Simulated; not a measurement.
# GdCu2Si2 (ThCr2Si2 type): the equilibrium volume, part 2 of 4

At what volume is GdCu2Si2 (ThCr2Si2 type) free of pressure?

DFT r²SCAN, scalar-relativistic, plane waves, PAW (the target; the first runs use scalar-relativistic PBE). The steps go on from the part before.

### Step 3. First run at r²SCAN

input.yaml reads:

```yaml
crystal:
  lattice:
    - [-2.007145099, 2.007145099, 4.9818155778]
    - [2.007145099, -2.007145099, 4.9818155778]
    - [2.007145099, 2.007145099, -4.9818155778]
  atoms:
    - { symbol: Gd, position: [0.0, 0.0, 0.0], spin: 7.0 }
    - { symbol: Cu, position: [0.75, 0.25, 0.5] }
    - { symbol: Cu, position: [0.25, 0.75, 0.5] }
    - { symbol: Si, position: [0.3812409745, 0.3812409745, 0.0] }
    - { symbol: Si, position: [0.6187590255, 0.6187590255, 0.0] }
basis:
  ecutwfc: 500
  ecutrho_ratio: 4
kpoints:
  mp_grid: { grid: [10, 10, 10] }
hamiltonian:
  xc: r2scan
scf:
  occupations: { method: gaussian, width: 0.05 }
output:
  forces: true
  stress: true
  eigenvalues: true
  populations: true
magnetization:
  spin_polarized: true
relax:
  f_tol: 0.02
  max_steps: 40
  cell: { stress_tol: 0.2, fix: [volume] }
```

Run with:

```bash
$ dft run input.yaml --threads 4 --pin off --max-ram 8192MiB --backend cpu --events-out ev --progress --plain --runs-dir out
```

Output:

```text
Warning: RAYON_NUM_THREADS=4 ignored (pool sized by the plan → 4); use --threads N
basis.fft_grid_basis auto: the FFT boxes are laid along the combinations [[1, 0, 1], [0, 1, 1], [0, 0, 1]] of the cell's own vectors, 4.014, 4.014 and 5.734 Å long. The dense box has 30×30×45 points. Along the cell's own vectors, as sized, it would have 45×45×45, 2.25 times as many. Of the 16 symmetry operations that the crystal satisfies within crystal.symmetry.tolerance (time reversal apart; of a slab, those that keep its plane) the dense box along the cell's own vectors carries 16, and the one as laid loses 12 of those. basis.fft_grid_basis: typed keeps the cell's own vectors: state it where this run's energies or levels are differenced outside the engine with another run's, or held beside a run that keeps those vectors.
Gd: projections on atomic orbitals take those of the free atom [Kr 4d10] 4f7 5s2 5p6 5d1 6s2, of charge +0.00 (hamiltonian.pseudopotentials.projection_atoms); the dataset's partial waves leave at most 2.5e-4 of an orbital's norm unspanned inside its sphere
Engine: dft, aarch64-unknown-linux-gnu
Pseudopotentials: kind: paw
Pseudopotential: Gd, paw, valence charge 18, recommended cutoff 500 eV (meta_gga), Gd.paw
Pseudopotential: Cu, paw, valence charge 19, recommended cutoff 500 eV (meta_gga), Cu.paw
Pseudopotential: Si, paw, valence charge 4, recommended cutoff 500 eV (meta_gga), Si.paw
Functional definition: r2SCAN
  parameter k0 = 0.174
  parameter k1 = 0.065
  parameter a1 = 4.9479
  exchange = r2scan_x(k0 = k0, k1 = k1, a1 = a1)
  correlation = r2scan_c
Crystal: 5 atoms, lattice volume = 80.280 Å³
Basis set: ecut = 500 eV, 2083 PW (Γ), FFT grids on a1+a3, a2+a3, a3, exchange–correlation on 120×120×180 points (64 copies of the dense FFT grid, shifted against one another)
Bands: 43, of which v1, the nominal top of the filled ones, is band 32 counted from 1 (31 counted from 0)
Symmetry: 16 space group operations
Space group: I4/mmm (ITA 139), of the structure as read, at distance tolerance 4.3e-5 Å
Magnetic group: BNS 139.531 (UNI 1191), of the structure as read, at distance tolerance 4.3e-5 Å
k-points: 102 of 1000
Non-local potential: Gd, projectors of the file, l = 0: 3, l = 1: 2, l = 2: 2, l = 3: 3
Non-local potential: Cu, projectors of the file, l = 0: 3, l = 1: 2, l = 2: 3, l = 3: 1
Non-local potential: Si, projectors of the file, l = 0: 2, l = 1: 2, l = 2: 2
PAW form: soft (Blöchl's): semilocal exchange-correlation on the pseudo side does not see the compensation charge
PAW frozen core: Gd, regenerated for the run's functional (the file was generated under x = pbe(κ = 0.804, μ = 0.2195149727645171), c = pbe(β = 0.06672455060314922))
PAW frozen core: Cu, regenerated for the run's functional (the file was generated under x = pbe(κ = 0.804, μ = 0.2195149727645171), c = pbe(β = 0.06672455060314922))
PAW frozen core: Si, regenerated for the run's functional (the file was generated under x = pbe(κ = 0.804, μ = 0.2195149727645171), c = pbe(β = 0.06672455060314922))
PAW one-centre angular grid: Gd, 2702 points (default); XC on 224 Gauss nodes
PAW one-centre angular grid: Cu, 590 points (default); XC on 160 Gauss nodes
PAW one-centre angular grid: Si, 302 points (default); XC on 160 Gauss nodes
Initial density: superposition of atomic densities (chi_scale 0.1, normalization cell, long waves kept (reshape's long-wave potential 0.00 eV rms))
Starting moments: Σ|m| = 7 μB on 1 of 5 sites
Initial wavefunctions: pseudopotential atomic-orbital guess
Functional: x = r2scan, c = r2scan; τ floored in thin density (d = 2e-4 eV/Å³)
SCF iter   1: F=—  HF=-23903.634550 eV  |F-HF|=—  |Δ(HF+E_count)|=         —  Δρ=2.76e-1 (↑2.66e-1 ↓2.76e-1)  dr2=2.13e2  dr2_τ=2.63e-1  dr2_m=1.03e-1  M=7.235 μB ∫|m|=7.375 μB  β_m=1.00  ethr=3.10e-3  ⟨swp⟩=6.6  Hψ=34048  notcnv=0  defer=7
Mixer restart at iter 1: flushing history
preconditioner: auto → Kerker (q_TF=auto, 2.627 Å⁻¹)  [metal: Δε(μ)=0.002 eV  Ē_g=8.753 eV  σ=0.050 eV  W_gap=0.02  n_scr=32 (ndim 8)  ℏωp=28.1 eV  f_vac=0.000  D(μ)=6.07/eV (n_scr^D=76)]
spin=Collinear: Kerker preconditioning applied to the charge; magnetization (m = ρ↑ − ρ↓) channel mixes plain (no charge-response kernel on spin).
SCF iter   2: F=—  HF=-23896.398872 eV  |F-HF|=—  |Δ(HF+E_count)|=    7.24e0  Δρ=1.15e-1 (↑1.02e-1 ↓1.15e-1)  dr2=1.74e1  dr2_τ=2.47e-1  dr2_m=9.39e-2  M=6.958 μB ∫|m|=7.111 μB  β_m=1.00  ethr=3.10e-3  ⟨swp⟩=4.0  Hψ=27935  notcnv=0  defer=548  κ⁻¹=1.0e0(r=1)
SCF iter   3: F=—  HF=-23889.267510 eV  |F-HF|=—  |Δ(HF+E_count)|=    7.13e0  Δρ=2.09e-2 (↑1.70e-2 ↓2.09e-2)  dr2=7.81e-1  dr2_τ=6.74e-3  dr2_m=1.32e-2  M=6.933 μB ∫|m|=7.131 μB  β_m=1.00  ethr=3.10e-3  ⟨swp⟩=3.2  Hψ=22987  notcnv=0  defer=640  κ⁻¹=2.7e-3(r=2)
SCF iter   4: F=—  HF=-23889.547781 eV  |F-HF|=—  |Δ(HF+E_count)|=   2.80e-1  Δρ=1.77e-2 (↑1.64e-2 ↓1.77e-2)  dr2=1.28e0  dr2_τ=2.65e-3  dr2_m=1.07e-3  M=6.955 μB ∫|m|=7.175 μB  β_m=1.00  ethr=1.22e-3  ⟨swp⟩=2.6  Hψ=19330  notcnv=0  defer=645  κ⁻¹=1.8e-4(r=3)
SCF iter   5: F=—  HF=-23889.783038 eV  |F-HF|=—  |Δ(HF+E_count)|=   2.35e-1  Δρ=9.14e-3 (↑9.14e-3 ↓7.99e-3)  dr2=1.68e-1  dr2_τ=7.01e-4  dr2_m=8.46e-4  M=7.014 μB ∫|m|=7.236 μB  β_m=1.00  ethr=1.22e-3  ⟨swp⟩=2.2  Hψ=14537  notcnv=0  defer=646  κ⁻¹=6.7e-5(r=4)
SCF iter   6: F=—  HF=-23890.074414 eV  |F-HF|=—  |Δ(HF+E_count)|=   2.91e-1  Δρ=1.79e-2 (↑1.67e-2 ↓1.79e-2)  dr2=8.34e-1  dr2_τ=1.49e-3  dr2_m=1.12e-3  M=7.052 μB ∫|m|=7.295 μB  β_m=1.00  ethr=2.62e-4  ⟨swp⟩=3.1  Hψ=18634  notcnv=0  defer=637  κ⁻¹=7.8e-6(r=5)
SCF iter   7: F=—  HF=-23889.921423 eV  |F-HF|=—  |Δ(HF+E_count)|=   1.53e-1  Δρ=7.32e-3 (↑6.85e-3 ↓7.32e-3)  dr2=1.61e-1  dr2_τ=2.30e-4  dr2_m=1.19e-3  M=7.059 μB ∫|m|=7.307 μB  β_m=1.00  ethr=2.62e-4  ⟨swp⟩=2.3  Hψ=13798  notcnv=0  defer=644  κ⁻¹=5.8e-6(r=6)
SCF iter   8: F=—  HF=-23889.889506 eV  |F-HF|=—  |Δ(HF+E_count)|=   3.19e-2  Δρ=2.97e-3 (↑2.44e-3 ↓2.97e-3)  dr2=3.00e-2  dr2_τ=9.38e-5  dr2_m=7.89e-4  M=7.065 μB ∫|m|=7.317 μB  β_m=1.00  ethr=2.52e-4  ⟨swp⟩=2.0  Hψ=11455  notcnv=0  defer=655  κ⁻¹=8.9e-7(r=7)
SCF iter   9: F=—  HF=-23889.913723 eV  |F-HF|=—  |Δ(HF+E_count)|=   2.42e-2  Δρ=5.91e-3 (↑5.91e-3 ↓5.88e-3)  dr2=7.38e-2  dr2_τ=9.20e-5  dr2_m=4.27e-4  M=7.072 μB ∫|m|=7.328 μB  β_m=1.00  ethr=4.69e-5  ⟨swp⟩=2.3  Hψ=14915  notcnv=0  defer=655  κ⁻¹=5.0e-8(r=8)
SCF iter  10: F=—  HF=-23889.910167 eV  |F-HF|=—  |Δ(HF+E_count)|=   3.56e-3  Δρ=3.59e-3 (↑3.59e-3 ↓3.59e-3)  dr2=2.83e-2  dr2_τ=3.65e-5  dr2_m=8.33e-5  M=7.069 μB ∫|m|=7.323 μB  β_m=1.00  ethr=4.69e-5  ⟨swp⟩=1.0  Hψ=10415  notcnv=0  defer=649  κ⁻¹=5.3e-7(r=8)
SCF iter  11: F=—  HF=-23889.907226 eV  |F-HF|=—  |Δ(HF+E_count)|=   2.94e-3  Δρ=1.13e-3 (↑1.06e-3 ↓1.13e-3)  dr2=3.04e-3  dr2_τ=5.08e-6  dr2_m=2.40e-5  M=7.066 μB ∫|m|=7.318 μB  β_m=1.00  ethr=4.42e-5  ⟨swp⟩=1.0  Hψ=8778  notcnv=0  defer=670  κ⁻¹=1.7e-6(r=8)
SCF iter  12: F=—  HF=-23889.906886 eV  |F-HF|=—  |Δ(HF+E_count)|=   3.40e-4  Δρ=1.64e-4 (↑1.63e-4 ↓1.64e-4)  dr2=7.18e-5  dr2_τ=5.40e-7  dr2_m=3.75e-7  M=7.065 μB ∫|m|=7.317 μB  β_m=1.00  ethr=4.74e-6  ⟨swp⟩=2.3  Hψ=12450  notcnv=0  defer=675  κ⁻¹=1.1e-6(r=8)
SCF iter  13: F=—  HF=-23889.906988 eV  |F-HF|=—  |Δ(HF+E_count)|=   1.01e-4  Δρ=1.25e-4 (↑8.90e-5 ↓1.25e-4)  dr2=4.38e-5  dr2_τ=7.21e-8  dr2_m=9.20e-7  M=7.065 μB ∫|m|=7.316 μB  β_m=1.00  ethr=1.12e-7  ⟨swp⟩=2.0  Hψ=15289  notcnv=0  defer=675  κ⁻¹=1.4e-6(r=8)
SCF iter  14: F=—  HF=-23889.906997 eV  |F-HF|=—  |Δ(HF+E_count)|=   9.69e-6  Δρ=1.75e-4 (↑1.75e-4 ↓1.73e-4)  dr2=7.06e-5  dr2_τ=1.12e-7  dr2_m=3.37e-7  M=7.064 μB ∫|m|=7.315 μB  β_m=1.00  ethr=6.85e-8  ⟨swp⟩=2.0  Hψ=13229  notcnv=0  defer=675  κ⁻¹=1.8e-6(r=8)
SCF iter  15: F=—  HF=-23889.906980 eV  |F-HF|=—  |Δ(HF+E_count)|=   1.75e-5  Δρ=5.90e-5 (↑5.90e-5 ↓5.60e-5)  dr2=6.24e-6  dr2_τ=2.04e-8  dr2_m=5.16e-8  M=7.064 μB ∫|m|=7.316 μB  β_m=1.00  ethr=6.85e-8  ⟨swp⟩=2.0  Hψ=13144  notcnv=0  defer=675  κ⁻¹=9.2e-7(r=8)
SCF iter  16: F=—  HF=-23889.906980 eV  |F-HF|=—  |Δ(HF+E_count)|=   3.20e-7  Δρ=3.32e-5 (↑3.32e-5 ↓3.08e-5)  dr2=1.93e-6  dr2_τ=1.05e-8  dr2_m=1.30e-8  M=7.065 μB ∫|m|=7.316 μB  β_m=1.00  ethr=9.75e-9  ⟨swp⟩=1.0  Hψ=8774  notcnv=0  defer=675  κ⁻¹=5.2e-8(r=8)
SCF iter  17: F=—  HF=-23889.906980 eV  |F-HF|=—  |Δ(HF+E_count)|=   4.29e-7  Δρ=2.20e-5 (↑2.01e-5 ↓2.20e-5)  dr2=1.04e-6  dr2_τ=1.68e-9  dr2_m=4.68e-9  M=7.065 μB ∫|m|=7.316 μB  β_m=1.00  ethr=3.01e-9  ⟨swp⟩=2.0  Hψ=13647  notcnv=0  defer=675  κ⁻¹=1.6e-7(r=8)
SCF iter  18: F=—  HF=-23889.906980 eV  |F-HF|=—  |Δ(HF+E_count)|=   1.39e-7  Δρ=7.18e-6 (↑7.18e-6 ↓7.04e-6)  dr2=1.09e-7  dr2_τ=5.67e-10  dr2_m=1.12e-9  M=7.065 μB ∫|m|=7.316 μB  β_m=1.00  ethr=1.63e-9  ⟨swp⟩=2.2  Hψ=12359  notcnv=0  defer=675  κ⁻¹=3.3e-7(r=8)
SCF iter  19: F=-23889.906980 eV  HF=-23889.906980 eV  |F-HF|=7.85e-9  |Δ(HF+E_count)|=   3.77e-8  Δρ=2.05e-6 (↑1.97e-6 ↓2.05e-6)  dr2=4.98e-9  dr2_τ=1.31e-10  dr2_m=3.09e-11  M=7.065 μB ∫|m|=7.316 μB  ethr=1.56e-10  ⟨swp⟩=9.9  Hψ=39029  notcnv=0
SCF 1 converged in 19 iterations: F = -23889.906980 eV  dr2 = 4.98e-9
relax step   1: F+E_penalty+E_count = -23889.90698030 eV  Δ(F+E_penalty+E_count) = +0.000e0 eV  max|allowed force component| = 9.703e-2 eV/Å  Δτ_max = 0.0000 Å  P = -2.091 GPa  Ω = 80.280 Å³  fix = [volume]  reactions: volume -2.091 GPa  (19 SCF iters, dr2 threshold 1.00e-7 eV, accepted)
[... 13 lines left out ...]
relax step   2: F+E_penalty+E_count = -23889.90741255 eV  Δ(F+E_penalty+E_count) = -4.323e-4 eV  max|allowed force component| = 4.347e-2 eV/Å  Δτ_max = 0.0033 Å  P = -2.084 GPa  Ω = 80.280 Å³  energy of the carried Pulay correction = +1.646e-15 eV  fix = [volume]  reactions: volume -2.084 GPa  (5 SCF iters, dr2 threshold 5.00e-7 eV, accepted)
[... 10 lines left out ...]
relax step   3: F+E_penalty+E_count = -23889.90751030 eV  Δ(F+E_penalty+E_count) = -9.775e-5 eV  max|allowed force component| = 1.174e-3 eV/Å  Δτ_max = 0.0023 Å  P = -2.083 GPa  Ω = 80.280 Å³  energy of the carried Pulay correction = +1.753e-15 eV  fix = [volume]  reactions: volume -2.083 GPa  (6 SCF iters, dr2 threshold 1.18e-7 eV, accepted)
[... 15 lines left out ...]
relax step   4: F+E_penalty+E_count = -23889.90751009 eV  Δ(F+E_penalty+E_count) = +2.046e-7 eV  max|allowed force component| = 1.136e-3 eV/Å  Δτ_max = 0.0000 Å  P = -2.083 GPa  Ω = 80.280 Å³  fix = [volume]  reactions: volume -2.083 GPa  stress off target by 1.19e-2 GPa on what of the cell is left free  SCF on the basis re-selected at this cell (its energy is not comparable with the rows above)  (9 SCF iters)
basis re-selected at this cell: Δ(F+E_penalty+E_count) = +2.046e-7 eV, ΔP = -0.000 GPa vs the last step (what re-selecting the basis moved, of the pressure what is left beyond the Pulay correction that the steps carried, after the strain that the cell walked since its last selection, with what the two solves' SCF thresholds leave and, on support functions, any second-order correction that the steps lacked; it is no measure of the basis error at this ecutwfc). This SCF's stress stands 1.19e-2 GPa from its target on what of the cell is left free (relax.cell.stress_tol is 2.00e-1 GPa) and its largest allowed force component is 1.14e-3 eV/Å (relax.f_tol is 2.00e-2 eV/Å): within both
SCF converged after 9 iterations
Stability not checked: this state was not tested for a lower state beside it, because the mixer in use, unlike msr1, does not test its closes by its own steps (another_mixer; see scf.mixing.algorithm and scf.lower_state_search)
Magnetization: 7.0635 μB (35.5317 up, 28.4683 down)
Absolute magnetization: 7.3215 μB (∫|ρ↑−ρ↓|, with the PAW one-centre terms)
Spin contamination: 0.0326 ħ² per cell (⟨S²⟩ above its minimum at these occupations)
Per-site moments (μB) at R_I (Å): [(7.064738996123405, 1.269767150001747), (-0.01457782034599555, 0.9869358982247458), (-0.014577820345995458, 0.9869358982247458), (-0.028683450510299077, 0.9799751276958628), (-0.028683450510298747, 0.9799751276958628)]
Free energy (F): -23889.907510 eV
Harris-Foulkes:  -23889.907510 eV  (|F-HF|=4.00e-11)
Internal energy: -23889.906179 eV  (E = F + TS)
E sigma→0 (E₀):  -23889.906845 eV
Entropy (-TS):   -0.001331 eV (-0.266 meV/atom)
Fermi energy:    13.774304 eV
--- Per-component energies (eV) ---
  E_band       = -861.828325
  E_kinetic    = 1086.318270
  E_local      = -12573.975315  (includes V_loc(G=0)·N_el)
  E_nonlocal   = 1116.211360
  E_hartree    = 5590.056305
  E_xc         = -500.252635
  E_vxc        = -638.107498  (∫ρ·V_xc dr)
  E_paw        = -10856.480070  (= ΣΔE_a)
  E_vpaw       = -1070.033438  (= ΣTr[D̂ρ^β])
  E_aug_tail   = 0.000299  (compensation charges beyond the density's cutoff)
  E_vtau       = 37.646060  (kinetic-family band-sum trace: ∫τ·v_τ [+ j·A + Jᵃ·Aᵃ] dr)
  E_ewald      = -7751.368636
  E_core_change = -0.415757  (= ΣΔE_core)
  E_smearing   = -0.001331  (= −TS)
  E_closure    = -0.000000  (closes the sum)
  Σ components = -23889.907510   (vs F -23889.907510, Δ=0.00e0)
--- Forces (eV/Å), atoms counted from 1 ---
  atom   1  Gd     0.00000000     0.00000000     0.00000000
  atom   2  Cu    -0.00000000    -0.00000000     0.00000000
  atom   3  Cu     0.00000000    -0.00000000     0.00000000
  atom   4  Si    -0.00000000     0.00000000     0.00113603
  atom   5  Si    -0.00000000     0.00000000    -0.00113603
  max |Σ_I F_I| component: 2.08e-17 eV/Å
--- Stress (GPa, compression-positive) ---
       -2.077120      -0.000000       0.000000
       -0.000000      -2.077120       0.000000
       -0.000000       0.000000      -2.094982
  P = ⅓ Tr σ = -2.0831 GPa (-20.831 kbar)
--- Band table (eV; the first three rows and the last of 204) ---
  k-point 0 ↑: bands = ["-103.4439", "-103.4419", "-59.2698", "-59.2670", "-59.2509", "-59.2509", "-59.2357", "-59.2357", "-33.0146", "-9.8078", "-9.7202", "-9.7202", "2.0845", "6.5396", "7.3262", "8.4814", "8.4814", "8.4910", "8.5256", "8.5256", "8.5460", "8.5889", "9.3338", "9.3338", "9.3952", "10.1117", "10.2005", "10.2005", "10.3440", "10.5408", "10.6286", "11.0250", "11.7603", "11.7603", "12.7205", "14.6012", "14.6012", "16.2398", "16.3533", "17.5863", "17.9289", "18.3336", "19.0102"]
[... 3 lines left out ...]
--- Relaxed structure (3 steps of the walk, 3 accepted, 1 SCFs on fresh bases) ---
  F+E_penalty+E_count = -23889.90751009 eV   max|allowed force component| = 1.136e-3 eV/Å   (the final SCF, on the basis selected at the relaxed cell)
  cell:  # Å, volume = 80.2796 Å³
    - [-2.0080431858338836, 2.0080431858338836, 4.977360392272606]
    - [2.0080431858338836, -2.0080431858338836, 4.977360392272606]
    - [2.0080431858338836, 2.0080431858338836, -4.977360392272606]
  atoms:
    - { symbol: Gd, position: [4.2654959681952333e-35, 4.205524907017756e-35, 8.455919626024265e-35] }
    - { symbol: Cu, position: [0.75, 0.25000000000000006, 0.5] }
    - { symbol: Cu, position: [0.25000000000000006, 0.75, 0.5] }
    - { symbol: Si, position: [0.38067484107886845, 0.38067484107886845, 6.952541283786834e-35] }
    - { symbol: Si, position: [0.6193251589211315, 0.6193251589211315, 8.145283709965517e-35] }
--- Löwdin populations: 5 sites ---
  site symbol       q [e]    m [muB]
     0     Gd     17.8333     7.2103
     1     Cu     18.3234    -0.0123
     2     Cu     18.3234    -0.0123
     3     Si      4.5498    -0.0601
     4     Si      4.5498    -0.0601
  spilling = 0.006566 (of n_electrons = 64.000000)
```

Run time: 1.8 min. Hardware: 4 threads of Arm Neoverse V2, shared host; peak memory 1.1 GiB.

The steps of the relaxation:

```
step  energy from step 1 (meV/atom)  largest force component (eV/Å)  pressure (GPa)  volume (Å³/atom)
   1                            0.0                           0.097           -2.09            16.056
   2                           -0.1                           0.043           -2.08            16.056
   3                           -0.1                           0.001           -2.08            16.056
   4                           -0.1                           0.001           -2.08            16.056
```

Step 1 is the start. Step 4 repeats the geometry before it on a plane-wave basis chosen anew for the final cell, which leaves the energy as it was.

Read off: volume 16.056 Å³/atom, pressure -2.08 GPa, a metal on this mesh, moments in the atoms' spheres Gd 7.06 μB.

(Continued in part 3 of 4.)
